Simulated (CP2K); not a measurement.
# CH3BO2 (SMILES O=CBO) at IPEA1-xTB

What is the vertical ionisation energy of CH3BO2 at IPEA1-xTB? 

The results are computed with CP2K 2026.2.

3 further runs of the same task are left out: 2 that didn't finish, 1 set aside as unsound or not needed.

### 1 The structure to begin with

The species is CH3BO2 (7 atoms), meant as a singlet with charge 0. SMILES: `O=CBO`. Geometry: relaxed at GFN2-xTB. This is one conformer, not always the lowest.

Bond lengths: O1–C2 1.209 Å, C2–B3 1.601 Å, B3–O4 1.321 Å, C2–H5 1.121 Å, B3–H6 1.173 Å, O4–H7 0.960 Å. Angles: O1–C2–B3 128.3°, C2–B3–O4 123.9°, O1–C2–H5 118.0°, B3–C2–H5 113.6°, C2–B3–H6 119.0°, O4–B3–H6 117.0°, B3–O4–H7 118.9°.

### 2 Energy and gradient at IPEA1-xTB

calc.inp

```
&GLOBAL
 PROJECT_NAME calc
 RUN_TYPE ENERGY_FORCE
 PRINT_LEVEL MEDIUM
&END

&FORCE_EVAL
 METHOD Quickstep
 &DFT
  &QS
   METHOD XTB
   EPS_DEFAULT 1.0E-10
   &XTB
    GFN_TYPE TBLITE
    &TBLITE
     METHOD IPEA1
    &END
    CHECK_ATOMIC_CHARGES F
   &END
  &END
  &POISSON
   PERIODIC NONE
   POISSON_SOLVER ANALYTIC
  &END
  &SCF
   SCF_GUESS ATOMIC
   EPS_SCF 1.0E-07
   MAX_SCF 150
   ADDED_MOS 2
   &DIAGONALIZATION
    ALGORITHM STANDARD
   &END
   &MIXING
    METHOD DIRECT_P_MIXING
    ALPHA 0.4
   &END
   &SMEAR ON
    METHOD FERMI_DIRAC
    ELECTRONIC_TEMPERATURE [K] 300
   &END
  &END
  &PRINT
   &MOMENTS
    PERIODIC F
    REFERENCE COM
    MAX_MOMENT 1
   &END
   &MO ON
    ENERGIES T
    OCCUPATION_NUMBERS T
    NDIGITS 6
    &EACH
     QS_SCF 0
    &END
    ADD_LAST NUMERIC
   &END
   &HIRSHFELD OFF
   &END
  &END
 &END
 &SUBSYS
  &CELL
   ABC 14.3 15.2 14
   PERIODIC NONE
  &END
  &COORD
   UNIT bohr
   O     -2.1041345    -3.0211807     0.3370893
   C     -0.1720407    -1.9016314    -0.1470774
   B      0.6463619     0.8835792     0.7054915
   O     -0.2758244     2.9741455    -0.2976697
   H      1.2879428    -2.8947770    -1.3181785
   H      2.2093733     1.1169604     2.2593755
   H     -1.5916596     2.8428662    -1.5390308
  &END
  &TOPOLOGY
   &CENTER_COORDINATES
   &END
  &END
 &END
 &PRINT
  &FORCES ON
  &END
 &END
&END
```

The run is started by

```bash
$ OMP_NUM_THREADS=1 cp2k.psmp -i calc.inp -o calc.out
```

Log:

```text
CP2K| version string:                                       CP2K version 2026.2
[...]
 GLOBAL| Method name                                                        CP2K
[...]
 GLOBAL| Run type                                                   ENERGY_FORCE
[...]
                             - Atoms:                                          7
[...]
                             - Spherical basis functions:                     26
[...]
 Number of electrons:                                                         22
[...]
  *** SCF run converged in    19 steps ***
[...]
  Fermi energy:                                                -0.32563150572204
[...]
 TB_DIPOLE| Moment [Debye]          0.77021440       1.28699763      -1.25076625
 TB_DIPOLE| Derivative [a.u.]       0.00000000       0.00000000       0.00000000
[...]
 ENERGY| Total FORCE_EVAL ( QS ) energy [hartree]            -15.140328840693865
 FORCES| Atomic forces [hartree/bohr]
 FORCES|   Atom     x               y               z               |f|
 FORCES|      1  9.07138506E-04  1.46192552E-03  1.06751882E-04   1.72381044E-03
 FORCES|      2 -4.75643723E-03 -5.34676519E-03 -2.84125889E-03   7.69963280E-03
 FORCES|      3 -2.68460794E-03 -3.86544338E-03 -2.96274489E-03   5.56117160E-03
 FORCES|      4  2.46497265E-03  8.41071149E-04  4.75162531E-03   5.41861919E-03
 FORCES|      5  4.55987980E-04  7.50677133E-04 -2.16276218E-04   9.04553259E-04
 FORCES|      6  1.05493432E-02  4.13824390E-03  9.83315639E-03   1.50034886E-02
 FORCES|      7 -6.93639722E-03  2.02029088E-03 -8.67125358E-03   1.12865327E-02
 FORCES| Sum    -6.69603262E-16  4.25440932E-16  9.36750677E-17
 FORCES| Total atomic force                                       7.98838866E-16
[...]
```

Wall time 0.22 s (1 thread of Arm Neoverse V2, shared host).

### 3 The doublet cation at the same level

job.inp

```
&FORCE_EVAL
    METHOD QUICKSTEP
    &DFT
        CHARGE 1
        MULTIPLICITY 2
        UKS T
        &QS
            METHOD XTB
            EPS_DEFAULT 1.0E-10
            &XTB
                GFN_TYPE TBLITE
                &TBLITE
                    METHOD IPEA1
                &END TBLITE
                CHECK_ATOMIC_CHARGES F
            &END XTB
        &END QS
        &POISSON
            PERIODIC NONE
            POISSON_SOLVER ANALYTIC
        &END POISSON
        &SCF
            SCF_GUESS ATOMIC
            EPS_SCF 1.0E-07
            MAX_SCF 150
            ADDED_MOS 2
            &DIAGONALIZATION
                ALGORITHM STANDARD
            &END DIAGONALIZATION
            &MIXING
                METHOD DIRECT_P_MIXING
                ALPHA 0.4
            &END MIXING
        &END SCF
        &PRINT
            &MOMENTS
                PERIODIC F
                REFERENCE COM
                MAX_MOMENT 1
            &END MOMENTS
            &MO ON
                ENERGIES T
                OCCUPATION_NUMBERS T
                NDIGITS 6
                &EACH
                    QS_SCF 0
                &END EACH
                ADD_LAST NUMERIC
            &END MO
            &HIRSHFELD OFF
            &END HIRSHFELD
        &END PRINT
    &END DFT
    &SUBSYS
        &CELL
            ABC 14.3 15.2 14
            PERIODIC NONE
        &END CELL
        &COORD
            UNIT bohr
            O     -2.1041345    -3.0211807     0.3370893
            C     -0.1720407    -1.9016314    -0.1470774
            B      0.6463619     0.8835792     0.7054915
            O     -0.2758244     2.9741455    -0.2976697
            H      1.2879428    -2.8947770    -1.3181785
            H      2.2093733     1.1169604     2.2593755
            H     -1.5916596     2.8428662    -1.5390308
        &END COORD
        &TOPOLOGY
            &CENTER_COORDINATES
            &END CENTER_COORDINATES
        &END TOPOLOGY
    &END SUBSYS
    &PRINT
        &FORCES ON
        &END FORCES
    &END PRINT
&END FORCE_EVAL

&GLOBAL
    PROJECT job
    RUN_TYPE ENERGY_FORCE
    PRINT_LEVEL MEDIUM
&END GLOBAL
```

The run is started by

```bash
$ OMP_NUM_THREADS=1 cp2k.psmp job.inp > job.out
```

Log:

```text
CP2K| version string:                                       CP2K version 2026.2
[...]
 GLOBAL| Method name                                                        CP2K
[...]
 GLOBAL| Run type                                                   ENERGY_FORCE
[...]
                             - Atoms:                                          7
[...]
                             - Spherical basis functions:                     26
[...]
 Number of electrons:                                                         11
[...]
  *** SCF run converged in    20 steps ***
[...]
  Fermi energy:                                                -0.66375618769076
[...]
 TB_DIPOLE| Moment [Debye]          1.83162819      -0.38730231      -1.40286055
 TB_DIPOLE| Derivative [a.u.]       0.00000000       0.00000000       0.00000000
[...]
 ENERGY| Total FORCE_EVAL ( QS ) energy [hartree]            -14.600158840027921
 FORCES| Atomic forces [hartree/bohr]
 FORCES|   Atom     x               y               z               |f|
 FORCES|      1  6.92015304E-02  4.67595270E-02 -1.37482783E-02   8.46423082E-02
 FORCES|      2 -7.60562304E-02 -6.99689064E-02  5.45518120E-03   1.03488922E-01
 FORCES|      3 -4.66113490E-03  6.03737254E-02 -9.39458945E-03   6.12778199E-02
 FORCES|      4  1.18383882E-02 -4.89492753E-02  1.77900371E-02   5.34103399E-02
 FORCES|      5  3.62001444E-04  7.27840953E-03  1.91113106E-03   7.53383781E-03
 FORCES|      6  9.72514229E-03 -5.65706014E-03  1.11918658E-02   1.58694229E-02
 FORCES|      7 -1.04096971E-02  1.01635798E-02 -1.32053474E-02   1.96479350E-02
 FORCES| Sum    -4.52762827E-16 -1.75207071E-16 -2.08166817E-16
 FORCES| Total atomic force                                       5.28228283E-16
[...]
```

Wall time 0.24 s (1 thread of Arm Neoverse V2, shared host).

### 4 What came out

At IPEA1-xTB:

```
                                                 quantity         value
                             singlet CH3BO2: total energy  -15.14033 Eh
singlet CH3BO2: dipole moment (from atomic charges alone)        1.95 D
                              singlet CH3BO2: HOMO energy     -11.46 eV
                              singlet CH3BO2: LUMO energy      -7.96 eV
                            singlet CH3BO2: HOMO–LUMO gap       3.49 eV
                 singlet CH3BO2: largest force on an atom    0.772 eV/Å
                             doublet cation: total energy  -14.60016 Eh
       doublet cation: HOMO energy (highest over α and β)     -18.27 eV
        doublet cation: LUMO energy (lowest over α and β)     -17.86 eV
                 doublet cation: largest force on an atom    5.322 eV/Å
       vertical ionisation energy (to the doublet cation)     14.699 eV
```

**Reading.** Removing an electron at fixed nuclei costs 14.70 eV (1418 kJ/mol). The largest force (singlet CH3BO2) is 0.77 eV/Å: the shape isn't a stationary point for this species at this level. No empirical shift is applied, and without it xTB methods put this difference several eV too high. The dipole (singlet CH3BO2) comes from point charges on the atoms alone, without atomic dipoles, so it is partial.
